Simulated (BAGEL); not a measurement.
**UHF/3-21G (density fitting with qzvpp-jkfit) run of CH4AlO2 (SMILES C[O][Al][OH])**

Aim: the vertical doublet–quartet gap of CH4AlO2 at UHF/3-21G (density fitting with qzvpp-jkfit), from 2 runs. 

The calculation is run with BAGEL 1.2.2.

3 further runs of the same task are left out: 2 that didn't finish, 1 set aside as unsound or not needed.

### 1 Starting point

CH4AlO2 has 8 atoms, charge 0, and is taken as a doublet. SMILES: `C[O][Al][OH]`. Geometry: relaxed at PBE0-D4/def2-TZVP. This is one conformer, not always the lowest.

Bond lengths: C1–O2 1.394 Å, O2–Al3 1.683 Å, Al3–O4 1.701 Å, C1–H5 1.097 Å, C1–H6 1.095 Å, C1–H7 1.095 Å, O4–H8 0.956 Å. Angles: C1–O2–Al3 139.7°, O2–Al3–O4 116.5°, O2–C1–H5 112.7°, O2–C1–H6 110.1°, O2–C1–H7 110.0°, Al3–O4–H8 121.5°, H5–C1–H6 108.0°, H5–C1–H7 108.0°, H6–C1–H7 107.9°.

### 2 A single-point energy at UHF/3-21G (density fitting with qzvpp-jkfit)

input.json reads:

```json
{ "bagel": [

{
  "title": "molecule",
  "basis": "3-21g",
  "df_basis": "qzvpp-jkfit",
  "angstrom": "true",
  "geometry": [
    { "atom": "C", "xyz": [       0.292700,       1.365900,      -0.669900 ] },
    { "atom": "O", "xyz": [      -0.035800,       0.282500,       0.144300 ] },
    { "atom": "Al", "xyz": [      -0.062600,      -1.399600,       0.093000 ] },
    { "atom": "O", "xyz": [      -0.601900,      -2.191900,       1.497900 ] },
    { "atom": "H", "xyz": [       0.661200,       1.058300,      -1.655900 ] },
    { "atom": "H", "xyz": [      -0.585400,       2.002400,      -0.820800 ] },
    { "atom": "H", "xyz": [       1.070000,       1.971500,      -0.192500 ] },
    { "atom": "H", "xyz": [      -0.646300,      -3.146000,       1.548200 ] }
  ]
},

{
  "title": "uhf",
  "nopen": 1
},

{
  "title": "print",
  "file": "orbitals.molden",
  "orbitals": "true"
}

]}
```

Launch:

```bash
$ BAGEL_NUM_THREADS=1 BAGEL input.json > input.out
```

The log of the run:

```text
* using 1 threads per process

  ===============================================================
  ===============================================================

  *** Geometry ***

  { "atom" : "C", "xyz" : [      0.553123,      2.581177,     -1.265928 ] },
  { "atom" : "O", "xyz" : [     -0.067652,      0.533848,      0.272687 ] },
  { "atom" : "Al", "xyz" : [     -0.118297,     -2.644861,      0.175745 ] },
  { "atom" : "O", "xyz" : [     -1.137426,     -4.142091,      2.830621 ] },
  { "atom" : "H", "xyz" : [      1.249487,      1.999897,     -3.129197 ] },
  { "atom" : "H", "xyz" : [     -1.106246,      3.783988,     -1.551087 ] },
  { "atom" : "H", "xyz" : [      2.022007,      3.725595,     -0.363772 ] },
  { "atom" : "H", "xyz" : [     -1.221330,     -5.945078,      2.925674 ] },

  Number of auxiliary basis functions:      429

  Since a DF basis is specified, we compute 2- and 3-index integrals:
    o Being stored without compression. Storage requirement is 0.008 GB

  Number of basis functions:       48
  Number of electrons      :       39

    * METHOD: MOLECULE                             0.14

  *** Open-shell HF ***

  === Nuclear Repulsion ===
   149.1814185600

      * DIIS with orbital gradients will be used.

  === UHF iteration (3-21g) ===
      0       -429.28310883          0.07190208           0.05
      1       -429.43510936          0.04810308           0.05
      2       -429.49034905          0.03150662           0.05
      3       -429.52646593          0.00133684           0.05
      4       -429.52700773          0.00049055           0.05
      5       -429.52707702          0.00022023           0.05
      6       -429.52710317          0.00008858           0.05
      7       -429.52710854          0.00003939           0.05
      8       -429.52711000          0.00001538           0.05
      9       -429.52711026          0.00000737           0.05
     10       -429.52711031          0.00000300           0.05
     11       -429.52711032          0.00000079           0.05
     12       -429.52711032          0.00000040           0.05
     13       -429.52711032          0.00000020           0.05
     14       -429.52711032          0.00000009           0.05
     15       -429.52711032          0.00000004           0.05
     16       -429.52711032          0.00000002           0.05
     17       -429.52711032          0.00000001           0.05
     18       -429.52711032          0.00000001           0.05
    * SCF iteration converged.

    * S^2 (UHF) is 0.7540

    * Permanent dipole moment:
           (   -0.364521,     0.566326,     1.032488) a.u.

    * METHOD: UHF                                  1.09

    * METHOD: PRINT                                0.01

  ===============================================================
```

Run time: 1.4 s. Hardware: 1 thread of Arm Neoverse V1, shared host.

### 3 The quartet

hf.json reads:

```json
{ "bagel": [

{
  "title": "molecule",
  "basis": "3-21g",
  "df_basis": "qzvpp-jkfit",
  "angstrom": true,
  "geometry": [
    { "atom": "C", "xyz": [       0.292700,       1.365900,      -0.669900 ] },
    { "atom": "O", "xyz": [      -0.035800,       0.282500,       0.144300 ] },
    { "atom": "Al", "xyz": [      -0.062600,      -1.399600,       0.093000 ] },
    { "atom": "O", "xyz": [      -0.601900,      -2.191900,       1.497900 ] },
    { "atom": "H", "xyz": [       0.661200,       1.058300,      -1.655900 ] },
    { "atom": "H", "xyz": [      -0.585400,       2.002400,      -0.820800 ] },
    { "atom": "H", "xyz": [       1.070000,       1.971500,      -0.192500 ] },
    { "atom": "H", "xyz": [      -0.646300,      -3.146000,       1.548200 ] }
  ]
},

{ "title": "uhf", "nopen": 3 },

{ "title": "print", "file": "orbitals.molden", "orbitals": true }

]}
```

Launch:

```bash
$ BAGEL_NUM_THREADS=1 BAGEL hf.json > hf.out
```

The log of the run:

```text
* using 1 threads per process

  ===============================================================
  ===============================================================

  *** Geometry ***

  { "atom" : "C", "xyz" : [      0.553123,      2.581177,     -1.265928 ] },
  { "atom" : "O", "xyz" : [     -0.067652,      0.533848,      0.272687 ] },
  { "atom" : "Al", "xyz" : [     -0.118297,     -2.644861,      0.175745 ] },
  { "atom" : "O", "xyz" : [     -1.137426,     -4.142091,      2.830621 ] },
  { "atom" : "H", "xyz" : [      1.249487,      1.999897,     -3.129197 ] },
  { "atom" : "H", "xyz" : [     -1.106246,      3.783988,     -1.551087 ] },
  { "atom" : "H", "xyz" : [      2.022007,      3.725595,     -0.363772 ] },
  { "atom" : "H", "xyz" : [     -1.221330,     -5.945078,      2.925674 ] },

  Number of auxiliary basis functions:      429

  Since a DF basis is specified, we compute 2- and 3-index integrals:
    o Being stored without compression. Storage requirement is 0.008 GB

  Number of basis functions:       48
  Number of electrons      :       39

    * METHOD: MOLECULE                             0.13

  *** Open-shell HF ***

  === Nuclear Repulsion ===
   149.1814185600

      * DIIS with orbital gradients will be used.

  === UHF iteration (3-21g) ===
      0       -429.02223858          0.06836836           0.05
      1       -429.20298773          0.05009324           0.05
      2       -429.28653133          0.03167978           0.05
      3       -429.33160955          0.00582670           0.05
      4       -429.34218421          0.00148116           0.05
      5       -429.34281614          0.00060547           0.05
      6       -429.34287667          0.00016584           0.05
      7       -429.34289864          0.00009254           0.05
      8       -429.34290313          0.00003704           0.05
      9       -429.34290509          0.00001193           0.05
     10       -429.34290532          0.00000435           0.05
     11       -429.34290535          0.00000238           0.05
     12       -429.34290536          0.00000177           0.05
     13       -429.34290537          0.00000143           0.05
     14       -429.34290537          0.00000134           0.05
     15       -429.34290537          0.00000123           0.05
     16       -429.34290538          0.00000102           0.05
     17       -429.34290538          0.00000042           0.05
     18       -429.34290538          0.00000018           0.05
     19       -429.34290538          0.00000008           0.05
     20       -429.34290538          0.00000002           0.05
     21       -429.34290538          0.00000001           0.05
     22       -429.34290538          0.00000001           0.05
    * SCF iteration converged.

    * S^2 (UHF) is 3.7582

    * Permanent dipole moment:
           (   -0.522940,    -2.131242,     1.268256) a.u.

    * METHOD: UHF                                  1.32

    * METHOD: PRINT                                0.01

  ===============================================================
```

Run time: 1.6 s. Hardware: 1 thread of Arm Neoverse V1, shared host.

### 4 What came out

At UHF/3-21G (density fitting with qzvpp-jkfit):

```
                                        quantity          value
                           doublet: total energy  -429.52711 Eh
                          doublet: dipole moment         3.13 D
                                   doublet: ⟨S²⟩          0.754
                           quartet: total energy  -429.34291 Eh
                          quartet: dipole moment         6.44 D
                                   quartet: ⟨S²⟩          3.758
vertical energy of the quartet above the doublet       5.012 eV
```

At this shape the quartet lies 5.01 eV (484 kJ/mol) above the doublet.
